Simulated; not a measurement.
# MgH (SMILES [MgH]): U-wB97M-V/3-21G

Aim: the electronic atomisation energy of MgH at U-wB97M-V/3-21G, from 3 runs. 

The results are computed with an electronic-structure code.

48 further runs of the same task are left out: 48 set aside as unsound or not needed.

## (1) The molecule

MgH has 2 atoms, charge 0, and is taken as a doublet. SMILES: `[MgH]`. Geometry: relaxed at PBE0-D4/def2-TZVP.

Bond lengths: Mg1–H2 1.743 Å.

## (2) A single-point energy at U-wB97M-V/3-21G

job.yaml

```yaml
crystal:
  periodic: [false, false, false]
  atoms:
    - {symbol: Mg, position_ang: [-0.742670, 0.243830, -0.385720]}
    - {symbol: H, position_ang: [0.742670, -0.243830, 0.385720]}
basis:
  gaussian: {orbitals: 3-21G.json}
hamiltonian: {xc: {name: wB97M-V}}
accuracy: high
magnetization: {spin_polarized: true, initial_magnetization: 1}
```

The basis set 3-21G is read from a file made from the Basis Set Exchange's data (not shown).

Run with:

```
$ dft run job.yaml --threads 1 --pin off --max-ram 3480MiB --events-out events.jsonl --progress --plain --runs-dir runs
```

The program printed:

```text
Warning: RAYON_NUM_THREADS=1 ignored (pool sized by the plan → 1); use --threads N
Functional definition: wB97M-V
  name "wB97M-V"
  parameter omega = 0.3/bohr
  parameter cx = 0.15
  parameter cx01 = 1.007
  parameter cx10 = 0.259
  parameter css00 = 0.443
  parameter css04 = -1.437
  parameter css10 = -4.535
  parameter css20 = -3.390
  parameter css43 = 4.278
  parameter cos00 = 1.000
  parameter cos10 = 1.358
  parameter cos20 = 2.924
  parameter cos21 = -8.812
  parameter cos60 = -1.390
  parameter cos61 = 9.142
  parameter b = 6.0
  parameter c = 0.01
  gx(w, u) = 1 - cx + cx01*u + cx10*w
  gss(w, u) = css00 + css04*u^4 + css10*w + css20*w^2 + css43*w^4*u^3
  gos(w, u) = cos00 + cos10*w + (cos20 + cos21*u)*w^2 + (cos60 + cos61*u)*w^6
  exchange = spin_sum(e_x_unif_sr(omega)*gx(b97_w, b97_u_x)) + cx*exact_x_sr(omega) + exact_x_lr(omega)
  correlation = spin_sum(e_c_pw_mod_same_spin*gss(b97_w, b97_u_same))
      + integral(e_c_pw_mod_opposite_spin*gos(b97_w_opposite, b97_u_opposite)) + vv10(b, c)
265 factors; integrals over basis functions are off by at most 2.6e-9 eV
133 factors; integrals over basis functions are off by at most 5.8e-10 eV
mean field evaluation 1: about -5426.6278 eV, gradient 4.5e0 eV
mean field evaluation 2: about -5426.9411 eV, gradient 1.3e0 eV
mean field evaluation 4: about -5427.0018 eV, gradient 2.7e-1 eV
mean field evaluation 8: about -5427.0077 eV, gradient 6.2e-3 eV
mean field evaluation 16: about -5427.0077 eV, gradient 5.4e-7 eV
mean field -5427.00765350 eV, -199.4388527082 hartree, gradient 7.2e-8 eV, S^2 0.752290; 0 other end points of the search recorded, 0 dependent functions left out
reference -5427.00765584 eV, -199.4388527943 hartree; 7, 6 occupied and 8, 9 virtual orbitals, 265 factors
Total energy: -5427.00765584 eV, -199.4388527943 hartree
```

It took 11 s on 1 thread of Arm Neoverse V1, shared host; peak memory 0.38 GiB.

## (3) The H atom at the same level

input.yaml

```yaml
crystal:
  periodic: [false, false, false]
  atoms:
    - {symbol: H, position_ang: [0.000000, 0.000000, 0.000000]}
basis:
  gaussian:
    orbitals: 3-21G.json
total_charge: 0
magnetization:
  spin_polarized: true
  initial_magnetization: 1
hamiltonian:
  xc: {name: wB97M-V}
accuracy: high
```

The basis set 3-21G is read from a file made from the Basis Set Exchange's data (not shown).

Run with:

```
$ dft run input.yaml --threads 1 --pin off --max-ram 3480MiB --events-out events.jsonl --progress --plain --runs-dir runs
```

The program printed:

```text
Warning: RAYON_NUM_THREADS=1 ignored (pool sized by the plan → 1); use --threads N
[... 19 set-up lines as earlier in the session ...]
  gx(w, u) = 1 - cx + cx01*u + cx10*w
  gss(w, u) = css00 + css04*u^4 + css10*w + css20*w^2 + css43*w^4*u^3
  gos(w, u) = cos00 + cos10*w + (cos20 + cos21*u)*w^2 + (cos60 + cos61*u)*w^6
[... 2 set-up lines as earlier in the session ...]
      + integral(e_c_pw_mod_opposite_spin*gos(b97_w_opposite, b97_u_opposite)) + vv10(b, c)
3 factors; integrals over basis functions are off by at most 1.3e-8 eV
3 factors; integrals over basis functions are off by at most 3.0e-10 eV
mean field evaluation 1: about -13.2309 eV, gradient 7.4e-2 eV
mean field evaluation 2: about -13.2305 eV, gradient 7.6e-2 eV
mean field evaluation 4: about -13.2306 eV, gradient 1.6e-6 eV
mean field evaluation 8: about -13.2306 eV, gradient 3.9e-11 eV
mean field -13.23056474 eV, -0.4862142863 hartree, gradient 6.0e-10 eV, S^2 0.750000; 0 other end points of the search recorded, 0 dependent functions left out
reference -13.23056594 eV, -0.4862143304 hartree; 1, 0 occupied and 1, 2 virtual orbitals, 3 factors
Total energy: -13.23056594 eV, -0.4862143304 hartree
```

Wall time 0.6 s (1 thread of Arm Neoverse V1, shared host); peak memory 0.1 GiB.

## (4) The Mg atom, same level

in.yaml

```yaml
crystal:
  periodic: [false, false, false]
  atoms:
    - {symbol: Mg, position_ang: [0.000000, 0.000000, 0.000000]}
basis:
  gaussian: {orbitals: 3-21G.json}
hamiltonian: {xc: {name: wB97M-V}}
accuracy: high
```

The basis set 3-21G is read from a file made from the Basis Set Exchange's data (not shown).

Run the same way, it converges to -198.90422 Eh (log not shown).

## (5) What came out

At U-wB97M-V/3-21G:

| quantity | value |
| --- | --- |
| molecule: total energy | -199.43885 Eh |
| molecule: ⟨S²⟩ | 0.752 |
| H atom: total energy | -0.48621 Eh |
| H atom: ⟨S²⟩ | 0.750 |
| Mg atom: total energy | -198.90422 Eh |
| electronic atomisation energy | 1.318 eV |

What this shows: Taking the molecule apart into free atoms costs 1.32 eV (127 kJ/mol), before zero-point energy and without spin-orbit coupling. The basis has no polarisation functions, which makes bonds too weak.
